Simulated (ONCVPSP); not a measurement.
# Pseudopotential generation for Cm: ONCV, LDA (Perdew-Wang 92)

Do these settings give a usable potential? It is generated, then checked for transferability, scattering, ghosts and hardness.

Program: ONCVPSP 4.0.1. Reference atom: LDA (Perdew-Wang 92), scalar-relativistic, spherical and spin-unpolarised. All values are calculated.

## 1. The design

Typed settings, in words:

- element: curium (Cm, Z = 96)
- type: optimised norm-conserving Vanderbilt (ONCV)
- frozen core: [Xe] 4f14 5d10
- valence charge: 18
- reference configuration: 5f7 6s2 6p6 6d1 7s2
- partial waves: 6s+7s: rc 2.30 bohr, ncon 4, nbas 8, qcut 5.6 1/bohr, 2 projectors; 6p: rc 2.40 bohr, ncon 3, nbas 6, qcut 5.5 1/bohr, 2 projectors, debl 1.4 Ha; 6d: rc 2.50 bohr, ncon 3, nbas 6, qcut 3.4 1/bohr, 2 projectors, debl 3.6 Ha; 5f: rc 1.15 bohr, ncon 5, nbas 8, qcut 8.3 1/bohr, 2 projectors, debl 3.6 Ha
- local potential: polynomial inside 1.00 bohr (lpopt 5, dvloc0 4 Ha)
- core correction: not asked for

The outer shells as boxes (Hund's rule for the drawing; the calculation is spin-unpolarised):

```
[Xe] core
4f [↑↓][↑↓][↑↓][↑↓][↑↓][↑↓][↑↓]
5d [↑↓][↑↓][↑↓][↑↓][↑↓]
5f [↑ ][↑ ][↑ ][↑ ][↑ ][↑ ][↑ ]
6s [↑↓]
6p [↑↓][↑↓][↑↓]
6d [↑ ][  ][  ][  ][  ]
7s [↑↓]
```

An earlier all-electron run gives the scale for the radii.

All-electron outer shells of the reference configuration (LDA (PZ), scalar-relativistic, ld1.x):

```tsv
shell	level (eV)	outermost node (bohr)	outermost maximum (bohr)
5d	-121.03	0.40	0.73
6s	-56.28	0.71	1.23
6p	-26.10	0.82	1.49
5f	-6.92	0.40	0.91
7s	-4.71	1.60	3.23
6d	-2.18	0.98	2.25
7p	-1.18	2.06	4.76
```

## 2. Generating the potential

Input file Cm.dat:

```
# ATOM AND REFERENCE CONFIGURATION
# atsym  z   nc   nv     iexc    psfile
  Cm 96.00   13    5  -001012      upf
#
#   n    l    f
    1    0    2.00
    2    0    2.00
    2    1    6.00
    3    0    2.00
    3    1    6.00
    3    2   10.00
    4    0    2.00
    4    1    6.00
    4    2   10.00
    4    3   14.00
    5    0    2.00
    5    1    6.00
    5    2   10.00
    5    3    7.00
    6    0    2.00
    6    1    6.00
    6    2    1.00
    7    0    2.00
#
# PSEUDOPOTENTIAL AND OPTIMIZATION
# lmax
    3
#
#   l,   rc,      ep,       ncon, nbas, qcut
    0    2.30    0.00    4    8    5.60
    1    2.40    0.00    3    6    5.50
    2    2.50    0.00    3    6    3.40
    3    1.15    0.00    5    8    8.30
#
# LOCAL POTENTIAL
# lloc, lpopt,  rc(5),   dvloc0
    4    5    1.00    4.00
#
# VANDERBILT-KLEINMAN-BYLANDER PROJECTORs
# l, nproj, debl
    0    2    2.10
    1    2    1.40
    2    2    3.60
    3    2    3.60
#
# MODEL CORE CHARGE
# icmod, fcfact, rcfact
    0    0.00    0.00
#
# LOG DERIVATIVE ANALYSIS
# epsh1, epsh2, depsh
   -4.00    5.00    0.02
#
# OUTPUT GRID
# rlmax, drl
    6.00    0.01
#
# TEST CONFIGURATIONS
# ncnf
    4
# nvcnf
#   n    l    f
    5
    5    3    7.00
    6    0    2.00
    6    1    6.00
    6    2    1.00
    7    0    1.00
#
    5
    5    3    7.00
    6    0    2.00
    6    1    6.00
    6    2    1.00
    7    0    0.00
#
    5
    5    3    7.00
    6    0    2.00
    6    1    6.00
    6    2    0.00
    7    0    0.00
#
    5
    5    3    6.00
    6    0    2.00
    6    1    6.00
    6    2    2.00
    7    0    2.00
#
```

Run with:

```sh
$ oncvpsp.x < Cm.dat > Cm.out
```

The output, Cm.out (without the consistency checks and plot data):

```text
ONCVPSP  (Optimized Norm-Conservinng Vanderbilt PSeudopotential)
scalar-relativistic version 4.0.1

#   n    l    f        energy (Ha)
    1    0    2.00    -4.7366674E+03
    2    0    2.00    -9.0048388E+02
    2    1    6.00    -7.3572766E+02
    3    0    2.00    -2.3055024E+02
    3    1    6.00    -1.8532851E+02
    3    2   10.00    -1.4883837E+02
    4    0    2.00    -6.0276262E+01
    4    1    6.00    -4.5542826E+01
    4    2   10.00    -3.1678223E+01
    4    3   14.00    -1.7296084E+01
    5    0    2.00    -1.3761167E+01
    5    1    6.00    -9.0925396E+00
    5    2   10.00    -4.4477379E+00
    5    3    7.00    -2.5438686E-01
    6    0    2.00    -2.0683493E+00
    6    1    6.00    -9.5928847E-01
    6    2    1.00    -7.9990890E-02
    7    0    2.00    -1.7289390E-01

Reference configufation results
  iterations    32
  all-electron total energy (Ha)   -3.12103756D+04

Begin loop to  construct optimized pseudo wave functions
and semi-local pseudopoentials for all angular momenta

Calculating optimized projector #   1

 for l=   0

    Fraction of norm inside rc  0.973236
    Optimizing pswf for qcut=   5.60 a_B^-1,  ecut=  15.70 Ha
    Residual kinetic energy error=  1.25D-06 Ha

    Energy error per electron        Cutoff
         Ha          eV             Ha
         0.01000     0.27211        7.69
         0.00100     0.02721       10.59
         0.00010     0.00272       12.63
         0.00001     0.00027       14.16

Calculating optimized projector #   2

 for l=   0

    Fraction of norm inside rc  0.093671
    Optimizing pswf for qcut=   5.60 a_B^-1,  ecut=  15.70 Ha
    Residual kinetic energy error=  2.71D-06 Ha

    Energy error per electron        Cutoff
         Ha          eV             Ha
         0.01000     0.27211        6.17
         0.00100     0.02721       10.18
         0.00010     0.00272       12.63
         0.00001     0.00027       14.54

   Wellstate for l =  1  n =  8
     eigenvalue =   0.4407
     asymptotic potential =   0.9407
     half-point radius =  7.6354

Calculating optimized projector #   1

 for l=   1

    Fraction of norm inside rc  0.891229
    Optimizing pswf for qcut=   5.50 a_B^-1,  ecut=  15.11 Ha
    Residual kinetic energy error=  1.67D-06 Ha

    Energy error per electron        Cutoff
         Ha          eV             Ha
         0.01000     0.27211        4.20
         0.00100     0.02721        7.52
         0.00010     0.00272       11.18
         0.00001     0.00027       13.38

Calculating optimized projector #   2

 for l=   1

    Fraction of norm inside rc  0.063908
    Optimizing pswf for qcut=   5.50 a_B^-1,  ecut=  15.11 Ha
    Residual kinetic energy error=  1.66D-06 Ha

    Energy error per electron        Cutoff
         Ha          eV             Ha
         0.01000     0.27211        3.66
         0.00100     0.02721        5.88
         0.00010     0.00272       11.19
         0.00001     0.00027       13.50

   Wellstate for l =  2  n =  9
     eigenvalue =   3.5200
     asymptotic potential =   4.0200
     half-point radius =  4.4305

Calculating optimized projector #   1

 for l=   2

    Fraction of norm inside rc  0.380925
    Optimizing pswf for qcut=   3.40 a_B^-1,  ecut=   5.77 Ha
    Residual kinetic energy error=  5.38D-04 Ha

    Energy error per electron        Cutoff
         Ha          eV             Ha
         0.01000     0.27211        3.87
         0.00100     0.02721        5.38
         0.00010     0.00272        9.72
         0.00001     0.00027       19.63

Calculating optimized projector #   2

 for l=   2

    Fraction of norm inside rc  0.162389
    Optimizing pswf for qcut=   3.40 a_B^-1,  ecut=   5.77 Ha
    Residual kinetic energy error=  8.77D-02 Ha

    Energy error per electron        Cutoff
         Ha          eV             Ha
         0.01000     0.27211        6.89
         0.00100     0.02721        8.79
         0.00010     0.00272       15.77
         0.00001     0.00027       23.97

   Wellstate for l =  3  n =  7
     eigenvalue =   3.3456
     asymptotic potential =   3.8456
     half-point radius =  2.9756

Calculating optimized projector #   1

 for l=   3

    Fraction of norm inside rc  0.528526
    Optimizing pswf for qcut=   8.30 a_B^-1,  ecut=  34.48 Ha
    Residual kinetic energy error=  2.00D-01 Ha

    Energy error per electron        Cutoff
         Ha          eV             Ha
         0.01000     0.27211      145.80
         0.00100     0.02721      184.30
         0.00010     0.00272      205.89
         0.00001     0.00027      227.42

Calculating optimized projector #   2

 for l=   3

    Fraction of norm inside rc  0.065556
    Optimizing pswf for qcut=   8.30 a_B^-1,  ecut=  34.48 Ha
    Residual kinetic energy error=  9.61D-02 Ha

    Energy error per electron        Cutoff
         Ha          eV             Ha
         0.01000     0.27211       48.37
         0.00100     0.02721       91.80
         0.00010     0.00272      231.43
         0.00001     0.00027      261.11

Construct Vanderbilt / Kleinmman-Bylander projectors

B matrix Hermiticity error, ll=   0
   1   2    2.1372E-04

  Orthonormal projector coefficients  1.5885E+01  1.3671E+00

B matrix Hermiticity error, ll=   1
   1   2   -1.1650E-04

  Orthonormal projector coefficients  1.1206E+01  8.3906E-01

B matrix Hermiticity error, ll=   2
   1   2    1.7880E-04

  Orthonormal projector coefficients  8.5362E+00  8.5256E-01

B matrix Hermiticity error, ll=   3
   1   2   -7.5500E-04

  Orthonormal projector coefficients -5.6197E+01 -4.9215E+00

Pseudoatom total energy  -96.460069

Diagnostic tests using Vanderbilt-Kleinman-Bylander pseudopotentials
  1 or more projectors used as specified by nproj input data

   l    rcore       rmatch      e in        delta e   norm test  slope test

   0   2.3020295   2.3719241  -2.0683493   0.0000016   1.0001874   1.0001759
   0   2.3020295   2.3719241  -0.1728939   0.0000013   1.0000260   1.0000208

   1   2.4004725   2.4733561  -0.9592885   0.0000034   1.0001396   1.0001462
   1   2.4004725   2.4733561   0.4407115   0.0000243   1.0001877   1.0001877

   2   2.5031254   2.5791257  -0.0799909  -0.0000059   1.0000040   0.9998330
   2   2.5031254   2.5791257   3.5200091   0.0001051   1.0005331   1.0005331

   3   1.1501252   1.1850455  -0.2543869   0.0000349   1.0002032   1.0001008
   3   1.1501252   1.1850455   3.3456131  -0.0001351   1.0009427   1.0009427

 Testing for bound ghosts
   n   l    E NL Schr. Eq   E Basis Diag.   E Cutoff

       0                       -9.753244     50.06  WARNING - GHOST(-)
   1   0       -2.068348       -2.068328     50.06
   2   0       -0.172893       -0.157478     50.06

       1                       -2.399145     27.07  WARNING - GHOST(-)
   2   1       -0.959285       -0.959243     27.07

   3   2       -0.079997       -0.074551     29.23

   4   3       -0.254352       -0.242197    293.39

 Testing for highly-localized positive-energy ghosts
       l    <radius>/rc     E Basis Diag.   E Cutoff

       2        0.273142        3.939026     29.23  WARNING - GHOST(+)

       3        0.749757       88.729319    293.39  WARNING - GHOST(+)

Test configuration 0

   n   l     f        eae           eps        diff
   1   0  2.0000-4736.66744957
   2   0  2.0000 -900.48388226
   2   1  6.0000 -735.72765825
   3   0  2.0000 -230.55023761
   3   1  6.0000 -185.32850932
   3   2 10.0000 -148.83836721
   4   0  2.0000  -60.27626187
   4   1  6.0000  -45.54282625
   4   2 10.0000  -31.67822337
   4   3 14.0000  -17.29608407
   5   0  2.0000  -13.76116688
   5   1  6.0000   -9.09253961
   5   2 10.0000   -4.44773792
   5   3  7.0000   -0.25438686   -0.25435198    3.49D-05
   6   0  2.0000   -2.06834934   -2.06834778    1.55D-06
   6   1  6.0000   -0.95928847   -0.95928504    3.43D-06
   6   2  1.0000   -0.07999089   -0.07999683   -5.94D-06
   7   0  2.0000   -0.17289390   -0.17289257    1.34D-06

    Total energies and differences
      AE_ref= -3.12103756D+04  AE_tst= -3.12103756D+04  dif=  0.00D+00
      PS_ref= -9.64600690D+01  PS_tst= -9.64600690D+01  dif= -1.71D-13
      PSP excitation error=  1.71D-13

Test configuration 1

   n   l     f        eae           eps        diff
   1   0  2.0000-4736.90767035
   2   0  2.0000 -900.72309787
   2   1  6.0000 -735.96688342
   3   0  2.0000 -230.78908627
   3   1  6.0000 -185.56735734
   3   2 10.0000 -149.07718957
   4   0  2.0000  -60.51521491
   4   1  6.0000  -45.78178748
   4   2 10.0000  -31.91716935
   4   3 14.0000  -17.53498864
   5   0  2.0000  -14.00006567
   5   1  6.0000   -9.33148654
   5   2 10.0000   -4.68676251
   5   3  7.0000   -0.49315970   -0.49363598   -4.76D-04
   6   0  2.0000   -2.30790466   -2.30813610   -2.31D-04
   6   1  6.0000   -1.19813417   -1.19803995    9.42D-05
   6   2  1.0000   -0.29738338   -0.29730074    8.26D-05
   7   0  1.0000   -0.37418333   -0.37419658   -1.33D-05

    Total energies and differences
      AE_ref= -3.12103756D+04  AE_tst= -3.12101045D+04  dif=  2.71D-01
      PS_ref= -9.64600690D+01  PS_tst= -9.61887128D+01  dif=  2.71D-01
      PSP excitation error= -1.65D-04

Test configuration 2

   n   l     f        eae           eps        diff
   1   0  2.0000-4737.18529059
   2   0  2.0000 -900.99924024
   2   1  6.0000 -736.24304069
   3   0  2.0000 -231.06449231
   3   1  6.0000 -185.84275868
   3   2 10.0000 -149.35257794
   4   0  2.0000  -60.79074057
   4   1  6.0000  -46.05732162
   4   2 10.0000  -32.19268033
   4   3 14.0000  -17.81042179
   5   0  2.0000  -14.27542766
   5   1  6.0000   -9.60691509
   5   2 10.0000   -4.96231652
   5   3  7.0000   -0.76787984   -0.76903041   -1.15D-03
   6   0  2.0000   -2.58394839   -2.58443948   -4.91D-04
   6   1  6.0000   -1.47197761   -1.47175780    2.20D-04
   6   2  1.0000   -0.54360776   -0.54339152    2.16D-04

    Total energies and differences
      AE_ref= -3.12103756D+04  AE_tst= -3.12096216D+04  dif=  7.54D-01
      PS_ref= -9.64600690D+01  PS_tst= -9.57055469D+01  dif=  7.55D-01
      PSP excitation error= -4.52D-04

Test configuration 3

psatom: WARNING lschvkbb convergence error n,l,iter=   3   2   4
ea(ii),et,emin,emax -8.766834E-02 -9.643517E-02 -9.643517E-02 -9.643517E-02
run_config: WARNING for fully non-local PS atom, stg. 1
 WARNING no output for configuration 4

Test configuration 4

   n   l     f        eae           eps        diff
   1   0  2.0000-4736.84799426
   2   0  2.0000 -900.67380138
   2   1  6.0000 -735.91696162
   3   0  2.0000 -230.75331309
   3   1  6.0000 -185.53158773
   3   2 10.0000 -149.04072168
   4   0  2.0000  -60.47674082
   4   1  6.0000  -45.74272128
   4   2 10.0000  -31.87799190
   4   3 14.0000  -17.49734737
   5   0  2.0000  -13.95636043
   5   1  6.0000   -9.28315976
   5   2 10.0000   -4.62874962
   5   3  6.0000   -0.39411746   -0.39565256   -1.54D-03
   6   0  2.0000   -2.18891143   -2.19825675   -9.35D-03
   6   1  6.0000   -1.04812215   -1.05099280   -2.87D-03
   6   2  2.0000   -0.11183132   -0.11039013    1.44D-03
   7   0  2.0000   -0.18833298   -0.18917578   -8.43D-04

    Total energies and differences
      AE_ref= -3.12103756D+04  AE_tst= -3.12101458D+04  dif=  2.30D-01
      PS_ref= -9.64600690D+01  PS_tst= -9.62310163D+01  dif=  2.29D-01
      PSP excitation error=  7.82D-04
```

Run time: 8.9 s. Hardware: 1 thread of Intel Xeon Platinum 8259CL at 2.50GHz, shared host.

All-electron and pseudo partial waves u(r) = r·R(r), from the program's wave files:

```
r (bohr)    6p AE   6p PS    5f AE   5f PS
   0.125  -0.1864  0.0142  -0.3054  0.0052
   0.250   0.3294  0.0562  -0.4732  0.0546
   0.375  -0.0439  0.1240  -0.0981  0.1794
   0.500  -0.4366  0.2136   0.3707  0.4291
   0.625  -0.4403  0.3188   0.7130  0.7645
   0.750  -0.1792  0.4321   0.8995  0.9664
   0.875   0.1589  0.5453   0.9671  0.9904
   1.000   0.4618  0.6499   0.9595  0.9607
   1.125   0.6862  0.7385   0.9100  0.9098
   1.250   0.8275  0.8052   0.8400  0.8399
   1.375   0.8976  0.8464   0.7627  0.7625
   1.500   0.9135  0.8610   0.6853  0.6851
   1.625   0.8913  0.8503   0.6118  0.6116
   1.750   0.8442  0.8179   0.5440  0.5439
   1.875   0.7825  0.7685   0.4827  0.4826
   2.000   0.7135  0.7076   0.4278  0.4277
   2.125   0.6424  0.6407   0.3790  0.3789
   2.250   0.5728  0.5725   0.3359  0.3358
   2.375   0.5067  0.5066   0.2979  0.2978
   2.500   0.4453  0.4453   0.2644  0.2643
   2.625   0.3894  0.3894   0.2349  0.2348
   2.750   0.3391  0.3390   0.2089  0.2089
   2.875   0.2942  0.2941   0.1860  0.1860
   3.000   0.2544  0.2544   0.1659  0.1659
   3.125   0.2195  0.2195   0.1481  0.1481
   3.250   0.1890  0.1889   0.1324  0.1323
```

## 3. The configuration tests of the same run

1 test gave no usable energy difference (5f7 6s2 6p6 6d0 7s0).

The tests as a table, with energies relative to 5f7 6s2 6p6 6d1 7s2.

| valence configuration | charge | ΔE all-electron (eV) | error AE − PS (meV) |
| --- | --- | --- | --- |
| 5f7 6s2 6p6 6d1 7s1 | +1 | 7.379 | -4.5 |
| 5f7 6s2 6p6 6d1 7s0 | +2 | 20.519 | -12 |
| 5f6 6s2 6p6 6d2 7s2 | 0 | 6.254 | +21 |

## 4. Scattering by logarithmic derivatives

Taken from the files of the generation run. The phase is arctan(r·R′/R) of the radial function R, unwrapped, with energies in Ha. A pole is an energy at which the radial function vanishes at the test radius. The pseudo phase is shifted by a multiple of π to meet the all-electron one at the reference energy. Levels narrower than the energy grid can be missing from the poles. The last column is the largest difference on the grid between −0.5 and +0.5 Ha.

| channel | radius (bohr) | reference (Ha) | poles AE | poles PS | window around the reference with phases within 0.05 rad (Ha) | largest difference near zero (rad) |
| --- | --- | --- | --- | --- | --- | --- |
| s | 2.33 | -0.17 | -1.92, 3.14 | -1.92, 3.04 | below 4.2 | 0.001 |
| p | 2.43 | -0.96 | -0.61, 4.08 | -2.38, -0.61, 3.98 | above -2.4 | 0.000 |
| d | 2.53 | -0.08 | 0.84 | 0.83, 3.92 | below 3.9 | 0.001 |
| f | 1.16 | -0.25 | 3.00 | 3.00 | the whole range | 0.000 |

Phases (rad) along the scan:

```
E (Ha)    d AE    d PS    p AE    p PS
 -3.98   1.402   1.402   1.377   4.519
 -3.50   1.388   1.387   1.356   4.498
 -3.02   1.369   1.368   1.326   4.468
 -2.54   1.343   1.343   1.279   4.419
 -2.06   1.306   1.305   1.186   1.187
 -1.58   1.244   1.244   0.879   0.879
 -1.10   1.119   1.119  -0.997  -0.997
 -0.62   0.723   0.721  -1.566  -1.566
 -0.14  -0.771  -0.771  -1.734  -1.734
  0.34  -1.385  -1.386  -1.897  -1.897
  0.82  -1.566  -1.567  -2.247  -2.247
  1.30  -1.684  -1.686  -3.428  -3.430
  1.78  -1.832  -1.837  -4.252  -4.253
  2.26  -2.231  -2.251  -4.481  -4.482
  2.74  -3.794  -3.814  -4.581  -4.584
  3.22  -4.390  -4.391  -4.641  -4.644
  3.70  -4.545  -4.545  -4.684  -4.689
  4.18  -4.618  -7.755  -4.720  -4.728
  4.66  -4.665  -7.802  -4.753  -4.769
```

## 5. Plane-wave cutoff and ghosts

From the same output: the cutoffs (Ha) at which the residual kinetic energy of the hardest occupied pseudo-wave falls to 1 and 0.1 mHa per electron are 184 Ha and 206 Ha.

The program's own ghost test: GHOST(-) flagged for s at -265.4 eV, p at -65.3 eV; GHOST(+) flagged for d at 107.2 eV, f at 2414.4 eV.

Cutoff (Ha) at which the first wave of each channel reaches a given error (Ha per electron):

```
  error     s     p     d      f
1.0e-02   7.7   4.2   3.9  145.8
3.2e-03   9.2   5.2   4.7  169.3
1.0e-03  10.6   7.5   5.4  184.3
3.2e-04  11.6   9.9   6.1  196.4
1.0e-04  12.6  11.2   9.7  205.9
3.2e-05  13.4  12.4  16.6  214.7
1.0e-05  14.2  13.4  19.6  227.4
```

## 6. Results

| quantity | value |
| --- | --- |
| cutoffs for 1 and 0.1 mHa per electron, occupied waves | 184 Ha and 206 Ha |
| bound ghosts | s at -265.40 eV, p at -65.28 eV |
| GHOST(+) flags | d at 107 eV, f at 2414 eV |
| largest test error (AE − PS) | +21 meV, for 5f6 6s2 6p6 6d2 7s2 (1 test unsolved) |
| largest phase difference near zero energy, channels read | 0.001 rad |

What this shows: A bound ghost (s, p) makes it unfit for use: electrons can fall into a state that the atom doesn't have. By total energies transferability is good where solved: the largest error is 21 meV on 6.3 eV, for 5f6 6s2 6p6 6d2 7s2. Atomic tests can pass in spite of a ghost, since they solve only for the levels asked. Of the tests 1 gave no usable energy difference, which is a warning in itself. It counts as very hard, with 184 Ha needed at the looser tolerance. At the looser tolerance the 5f wave is the slowest; 6s needs 11 Ha. Near zero energy the phases of the channels with partial waves agree within 0.001 rad. The program also flags highly localised states, GHOST(+) (d, f). All of this concerns the isolated atom, not yet a solid.
